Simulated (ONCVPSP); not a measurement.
**Copper: generating and testing an ONCV potential**

Task: generate the file, and judge it by its errors in other configurations, its logarithmic derivatives, its ghosts and its cutoff.

The numbers are computed with ONCVPSP 4.0.1.1 (patched build) (PBEsol, scalar-relativistic, spin-unpolarised reference atom).

## Step 1: Settings

Typed settings, in words:

- element: copper (Cu, Z = 29)
- type: optimised norm-conserving Vanderbilt (ONCV)
- frozen core: [Ar]
- valence charge: 11
- reference configuration: 3d10 4s0.5 4p0.5
- partial waves: 4s: rc 2.35 bohr, ncon 5, nbas 9, qcut 2.4 1/bohr, 2 projectors, debl 3 Ha; 4p: rc 3.45 bohr, ncon 4, nbas 8, qcut 2.8 1/bohr, 2 projectors, debl 1 Ha; 3d: rc 1.40 bohr, ncon 3, nbas 8, qcut 11.5 1/bohr, 2 projectors, debl 1.6 Ha
- local potential: polynomial inside 1.15 bohr (lpopt 5, dvloc0 -1 Ha)
- core correction: not asked for

The nodes and maxima of the atom's own shells, from an earlier all-electron run, set the scale for the radii.

All-electron outer shells of the reference configuration (PBEsol, scalar-relativistic, ld1.x):

| shell | level (eV) | outermost node (bohr) | outermost maximum (bohr) |
| --- | --- | --- | --- |
| 3s | -115.55 | 0.29 | 0.61 |
| 3p | -73.15 | 0.26 | 0.62 |
| 3d | -6.20 | – | 0.60 |
| 4s | -5.41 | 0.89 | 2.24 |
| 4p | -1.23 | 0.97 | 3.43 |

## Step 2: The generation run

Cu.dat

```
# ATOM AND REFERENCE CONFIGURATION
# atsym  z   nc   nv     iexc    psfile
  Cu 29.00    5    3  -116133      upf
#
#   n    l    f
    1    0    2.00
    2    0    2.00
    2    1    6.00
    3    0    2.00
    3    1    6.00
    3    2   10.00
    4    0    0.50
    4    1    0.50
#
# PSEUDOPOTENTIAL AND OPTIMIZATION
# lmax
    2
#
#   l,   rc,      ep,       ncon, nbas, qcut
    0    2.35    0.00    5    9    2.40
    1    3.45    0.00    4    8    2.80
    2    1.40    0.00    3    8   11.50
#
# LOCAL POTENTIAL
# lloc, lpopt,  rc(5),   dvloc0
    4    5    1.15   -1.00
#
# VANDERBILT-KLEINMAN-BYLANDER PROJECTORs
# l, nproj, debl
    0    2    3.00
    1    2    1.00
    2    2    1.60
#
# MODEL CORE CHARGE
# icmod, fcfact, rcfact
    0    0.00    0.00
#
# LOG DERIVATIVE ANALYSIS
# epsh1, epsh2, depsh
   -2.00    5.00    0.02
#
# OUTPUT GRID
# rlmax, drl
    6.00    0.01
#
# TEST CONFIGURATIONS
# ncnf
    4
# nvcnf
#   n    l    f
    3
    3    2   10.00
    4    0    1.00
    4    1    0.00
#
    3
    3    2   10.00
    4    0    0.00
    4    1    0.00
#
    3
    3    2    9.00
    4    0    0.00
    4    1    0.00
#
    3
    3    2   10.00
    4    0    0.50
    4    1    0.00
#
```

Run with:

```bash
$ oncvpsp.x < Cu.dat > Cu.out
```

The output, Cu.out (without the consistency checks and plot data):

```text
ONCVPSP  (Optimized Norm-Conservinng Vanderbilt PSeudopotential)
scalar-relativistic version 4.0.1.1, modified

#   n    l    f        energy (Ha)
    1    0    2.00    -3.2501535E+02
    2    0    2.00    -3.9046479E+01
    2    1    6.00    -3.3717193E+01
    3    0    2.00    -4.2463157E+00
    3    1    6.00    -2.6882877E+00
    3    2   10.00    -2.2781062E-01
    4    0    0.50    -1.9884573E-01
    4    1    0.50    -4.5226967E-02

Reference configufation results
  iterations    34
  all-electron total energy (Ha)   -1.65341564D+03

Begin loop to  construct optimized pseudo wave functions
and semi-local pseudopoentials for all angular momenta

   Wellstate for l =  0  n =  7
     eigenvalue =   2.8012
     asymptotic potential =   3.3012
     half-point radius =  4.7187

Calculating optimized projector #   1

 for l=   0

    Fraction of norm inside rc  0.386669
    Optimizing pswf for qcut=   2.40 a_B^-1,  ecut=   2.87 Ha
    Residual kinetic energy error=  7.04D-03 Ha

    Energy error per electron        Cutoff
         Ha          eV             Ha
         0.01000     0.27211        2.44
         0.00100     0.02721       16.42
         0.00010     0.00272       36.83
         0.00001     0.00027       42.30

Calculating optimized projector #   2

 for l=   0

    Fraction of norm inside rc  0.123612
    Optimizing pswf for qcut=   2.40 a_B^-1,  ecut=   2.87 Ha
    Residual kinetic energy error=  2.02D-01 Ha

    Energy error per electron        Cutoff
         Ha          eV             Ha
         0.01000     0.27211       10.72
         0.00100     0.02721       40.76
         0.00010     0.00272       50.36
         0.00001     0.00027       56.03

   Wellstate for l =  1  n =  6
     eigenvalue =   0.9548
     asymptotic potential =   1.4548
     half-point radius =  6.5316

Calculating optimized projector #   1

 for l=   1

    Fraction of norm inside rc  0.317644
    Optimizing pswf for qcut=   2.80 a_B^-1,  ecut=   3.91 Ha
    Residual kinetic energy error=  1.45D-06 Ha

    Energy error per electron        Cutoff
         Ha          eV             Ha
         0.01000     0.27211        0.70
         0.00100     0.02721        1.31
         0.00010     0.00272        1.89
         0.00001     0.00027        2.58

Calculating optimized projector #   2

 for l=   1

    Fraction of norm inside rc  0.225570
    Optimizing pswf for qcut=   2.80 a_B^-1,  ecut=   3.91 Ha
    Residual kinetic energy error=  9.33D-05 Ha

    Energy error per electron        Cutoff
         Ha          eV             Ha
         0.01000     0.27211        1.79
         0.00100     0.02721        2.62
         0.00010     0.00272        4.25
         0.00001     0.00027       18.50

   Wellstate for l =  2  n =  5
     eigenvalue =   1.3722
     asymptotic potential =   1.8722
     half-point radius =  4.4493

Calculating optimized projector #   1

 for l=   2

    Fraction of norm inside rc  0.788170
    Optimizing pswf for qcut=  11.50 a_B^-1,  ecut=  66.15 Ha
    Residual kinetic energy error=  6.20D-06 Ha

    Energy error per electron        Cutoff
         Ha          eV             Ha
         0.01000     0.27211       43.29
         0.00100     0.02721       50.89
         0.00010     0.00272       57.24
         0.00001     0.00027       64.25

Calculating optimized projector #   2

 for l=   2

    Fraction of norm inside rc  0.058279
    Optimizing pswf for qcut=  11.50 a_B^-1,  ecut=  66.15 Ha
    Residual kinetic energy error=  1.32D-06 Ha

    Energy error per electron        Cutoff
         Ha          eV             Ha
         0.01000     0.27211       38.79
         0.00100     0.02721       48.54
         0.00010     0.00272       55.94
         0.00001     0.00027       61.65

Construct Vanderbilt / Kleinmman-Bylander projectors

B matrix Hermiticity error, ll=   0
   1   2    9.0451E-05

  Orthonormal projector coefficients  9.4506E+00  1.6551E+00

B matrix Hermiticity error, ll=   1
   1   2   -1.5973E-05

  Orthonormal projector coefficients  3.3349E+00  1.4952E-01

B matrix Hermiticity error, ll=   2
   1   2   -1.4624E-04

  Orthonormal projector coefficients -9.2985E+00 -2.5847E+00

Pseudoatom total energy  -47.192792

Diagnostic tests using Vanderbilt-Kleinman-Bylander pseudopotentials
  1 or more projectors used as specified by nproj input data

   l    rcore       rmatch      e in        delta e   norm test  slope test

   0   2.3592822   2.4309151  -0.1988457  -0.0000006   1.0000053   1.0000142
   0   2.3592822   2.4309151   2.8011543   0.0000420   1.0000818   1.0000818

   1   3.4597973   3.5648442  -0.0452270  -0.0000000   1.0000041   1.0000130
   1   3.4597973   3.5648442   0.9547730   0.0000048   1.0000654   1.0000654

   2   1.4020244   1.4445929  -0.2278106  -0.0000224   1.0001086   1.0000864
   2   1.4020244   1.4445929   1.3721894  -0.0000148   1.0002844   1.0002844

 Testing for bound ghosts
   n   l    E NL Schr. Eq   E Basis Diag.   E Cutoff

   1   0       -0.198846       -0.195025     62.37

   2   1       -0.045227       -0.040653     25.15

   3   2       -0.227833       -0.224074    175.35

 Testing for highly-localized positive-energy ghosts
       l    <radius>/rc     E Basis Diag.   E Cutoff

       0        0.273502        1.304342     62.37  WARNING - GHOST(+)

       1        0.626978        2.152283     25.15  WARNING - GHOST(+)

Test configuration 0

   n   l     f        eae           eps        diff
   1   0  2.0000 -325.01535113
   2   0  2.0000  -39.04647861
   2   1  6.0000  -33.71719251
   3   0  2.0000   -4.24631569
   3   1  6.0000   -2.68828770
   3   2 10.0000   -0.22781062   -0.22783302   -2.24D-05
   4   0  0.5000   -0.19884573   -0.19884634   -6.07D-07
   4   1  0.5000   -0.04522697   -0.04522698   -1.71D-08

    Total energies and differences
      AE_ref= -1.65341564D+03  AE_tst= -1.65341564D+03  dif=  0.00D+00
      PS_ref= -4.71927924D+01  PS_tst= -4.71927924D+01  dif= -8.67D-13
      PSP excitation error=  8.67D-13

Test configuration 1

   n   l     f        eae           eps        diff
   1   0  2.0000 -324.97347039
   2   0  2.0000  -39.00749990
   2   1  6.0000  -33.67798976
   3   0  2.0000   -4.20429104
   3   1  6.0000   -2.64592314
   3   2 10.0000   -0.18594224   -0.18608666   -1.44D-04
   4   0  1.0000   -0.16936025   -0.16947719   -1.17D-04

    Total energies and differences
      AE_ref= -1.65341564D+03  AE_tst= -1.65349048D+03  dif= -7.48D-02
      PS_ref= -4.71927924D+01  PS_tst= -4.72676573D+01  dif= -7.49D-02
      PSP excitation error=  2.91D-05

Test configuration 2

   n   l     f        eae           eps        diff
   1   0  2.0000 -325.28907822
   2   0  2.0000  -39.31314948
   2   1  6.0000  -33.98450218
   3   0  2.0000   -4.51954537
   3   1  6.0000   -2.96243084
   3   2 10.0000   -0.50135177   -0.50094877    4.03D-04

    Total energies and differences
      AE_ref= -1.65341564D+03  AE_tst= -1.65319260D+03  dif=  2.23D-01
      PS_ref= -4.71927924D+01  PS_tst= -4.69697720D+01  dif=  2.23D-01
      PSP excitation error=  2.14D-05

Test configuration 3

psatom: WARNING lschvkbb convergence error n,l,iter=   2   1   4
ea(ii),et,emin,emax -4.968032E-02 -5.464835E-02 -5.464835E-02 -5.464835E-02
run_config: WARNING for fully non-local PS atom, stg. 1
 WARNING no output for configuration 4

Test configuration 4

   n   l     f        eae           eps        diff
   1   0  2.0000 -325.12316888
   2   0  2.0000  -39.15283676
   2   1  6.0000  -33.82370859
   3   0  2.0000   -4.35395164
   3   1  6.0000   -2.79618779
   3   2 10.0000   -0.33606044   -0.33605604    4.40D-06
   4   0  0.5000   -0.29626268   -0.29635626   -9.36D-05

    Total energies and differences
      AE_ref= -1.65341564D+03  AE_tst= -1.65337449D+03  dif=  4.11D-02
      PS_ref= -4.71927924D+01  PS_tst= -4.71516533D+01  dif=  4.11D-02
      PSP excitation error=  9.98D-06
```

Wall time 5.9 s (1 thread of Neoverse-N1, shared host).

Partial waves on a coarse radial grid (AE all-electron, PS pseudo):

| r (bohr) | 4s AE | 4s PS | 4p AE | 4p PS |
| --- | --- | --- | --- | --- |
| 0.173 | 0.1546 | 0.0396 | 0.0662 | 0.0041 |
| 0.345 | -0.1139 | 0.0753 | -0.0755 | 0.0161 |
| 0.518 | -0.2611 | 0.1146 | -0.1415 | 0.0355 |
| 0.690 | -0.1900 | 0.1652 | -0.1167 | 0.0612 |
| 0.862 | -0.0269 | 0.2233 | -0.0502 | 0.0922 |
| 1.035 | 0.1482 | 0.2809 | 0.0278 | 0.1276 |
| 1.208 | 0.3007 | 0.3403 | 0.1032 | 0.1657 |
| 1.380 | 0.4203 | 0.4104 | 0.1705 | 0.2049 |
| 1.553 | 0.5090 | 0.4894 | 0.2291 | 0.2440 |
| 1.725 | 0.5696 | 0.5588 | 0.2786 | 0.2814 |
| 1.898 | 0.6077 | 0.6050 | 0.3202 | 0.3165 |
| 2.070 | 0.6273 | 0.6271 | 0.3543 | 0.3480 |
| 2.242 | 0.6326 | 0.6326 | 0.3820 | 0.3756 |
| 2.415 | 0.6269 | 0.6269 | 0.4043 | 0.3991 |
| 2.588 | 0.6129 | 0.6129 | 0.4217 | 0.4183 |
| 2.760 | 0.5928 | 0.5928 | 0.4347 | 0.4329 |
| 2.932 | 0.5685 | 0.5685 | 0.4440 | 0.4433 |
| 3.105 | 0.5411 | 0.5411 | 0.4501 | 0.4499 |
| 3.278 | 0.5120 | 0.5120 | 0.4534 | 0.4534 |
| 3.450 | 0.4822 | 0.4822 | 0.4543 | 0.4543 |
| 3.623 | 0.4520 | 0.4520 | 0.4531 | 0.4531 |
| 3.795 | 0.4222 | 0.4222 | 0.4502 | 0.4502 |
| 3.968 | 0.3930 | 0.3930 | 0.4458 | 0.4458 |
| 4.140 | 0.3650 | 0.3650 | 0.4401 | 0.4401 |
| 4.312 | 0.3381 | 0.3381 | 0.4333 | 0.4333 |
| 4.485 | 0.3124 | 0.3124 | 0.4256 | 0.4256 |

## Step 3: Transferability, from the output's test configurations

1 test gave no usable energy difference (3d9 4s0 4p0).

Energies count from the reference configuration 3d10 4s0.5 4p0.5; the error is all-electron less pseudo.

```tsv
valence configuration	charge	ΔE all-electron (eV)	error AE − PS (meV)
3d10 4s1 4p0	0	-2.036	+0.8
3d10 4s0 4p0	+1	6.069	+0.6
3d10 4s0.5 4p0	+0.5	1.120	+0.3
```

## Step 4: Does it scatter like the atom?

Taken from the files of the generation run. The phase is arctan(r·R′/R) of the radial function R, unwrapped, with energies in Ha. A pole is an energy at which the radial function vanishes at the test radius. The pseudo phase is shifted by a multiple of π to meet the all-electron one at the reference energy. Levels narrower than the energy grid can be missing from the poles. The last column is the largest difference on the grid between −0.5 and +0.5 Ha.

| channel | radius (bohr) | reference (Ha) | poles AE | poles PS | window around the reference with phases within 0.05 rad (Ha) | largest difference near zero (rad) |
| --- | --- | --- | --- | --- | --- | --- |
| s | 2.39 | -0.20 | 0.88 | 0.85, 1.34 | below 1.2 | 0.002 |
| p | 3.50 | -0.05 | 0.37, 2.28 | 0.37, 1.99, 2.61 | below 2.0 | 0.000 |
| d | 1.42 | -0.23 | 0.38 | 0.38 | the whole range | 0.000 |

Phases (rad) along the scan:

| E (Ha) | s AE | s PS | p AE | p PS |
| --- | --- | --- | --- | --- |
| -1.98 | 1.255 | 1.254 | 1.398 | 1.398 |
| -1.62 | 1.193 | 1.192 | 1.374 | 1.374 |
| -1.26 | 1.083 | 1.082 | 1.338 | 1.338 |
| -0.90 | 0.843 | 0.840 | 1.275 | 1.275 |
| -0.54 | 0.133 | 0.131 | 1.121 | 1.121 |
| -0.18 | -0.911 | -0.911 | 0.170 | 0.169 |
| 0.18 | -1.313 | -1.314 | -1.400 | -1.401 |
| 0.54 | -1.478 | -1.481 | -1.684 | -1.684 |
| 0.90 | -1.577 | -1.583 | -2.119 | -2.120 |
| 1.26 | -1.657 | -1.731 | -4.186 | -4.191 |
| 1.62 | -1.743 | -4.873 | -4.553 | -4.563 |
| 1.98 | -1.872 | -5.007 | -4.658 | -4.705 |
| 2.34 | -2.155 | -5.293 | -4.722 | -7.783 |
| 2.70 | -3.099 | -6.240 | -4.785 | -7.869 |
| 3.06 | -4.097 | -7.238 | -4.890 | -7.932 |
| 3.42 | -4.393 | -7.532 | -5.369 | -8.037 |
| 3.78 | -4.513 | -7.653 | -7.455 | -8.544 |
| 4.14 | -4.580 | -7.720 | -7.705 | -10.616 |
| 4.50 | -4.625 | -7.764 | -7.779 | -10.852 |
| 4.86 | -4.658 | -7.798 | -7.820 | -10.924 |

## Step 5: Convergence and ghost test

Read off the output, the cutoffs (Ha) at which the residual kinetic energy of the hardest occupied pseudo-wave falls to 1 and 0.1 mHa per electron: 51 Ha and 57 Ha.

The program's own ghost test: no bound ghost flagged; GHOST(+) flagged for s at 35.5 eV, p at 58.6 eV.

Cutoff (Ha) at which the first wave of each channel reaches a given error (Ha per electron):

| error | s | p | d |
| --- | --- | --- | --- |
| 1.0e-02 | 2.4 | 0.7 | 43.3 |
| 3.2e-03 | 4.2 | 1.0 | 47.4 |
| 1.0e-03 | 16.4 | 1.3 | 50.9 |
| 3.2e-04 | 32.3 | 1.6 | 54.3 |
| 1.0e-04 | 36.8 | 1.9 | 57.2 |
| 3.2e-05 | 40.0 | 2.2 | 60.0 |
| 1.0e-05 | 42.3 | 2.6 | 64.3 |

## Step 6: Summary of results

```
                                                quantity                                         value
  cutoffs for 1 and 0.1 mHa per electron, occupied waves                               51 Ha and 57 Ha
                                            bound ghosts                                    none found
                                          GHOST(+) flags                        s at 35 eV, p at 59 eV
                            largest test error (AE − PS)  +0.8 meV, for 3d10 4s1 4p0 (1 test unsolved)
largest phase difference near zero energy, channels read                                     0.002 rad
```

In words: By total energies transferability is very good where solved: the largest error is 0.8 meV on 2.0 eV, for 3d10 4s1 4p0. Of the tests 1 gave no usable energy difference, which is a warning in itself. It counts as hard, with 51 Ha needed at the looser tolerance. At the looser tolerance the 3d wave is the slowest; 4s needs 16 Ha. No bound ghost shows below the valence levels. Near zero energy the phases of the channels with partial waves agree within 0.002 rad. The program also flags highly localised states, GHOST(+) (s, p). All of this concerns the isolated atom, not yet a solid.
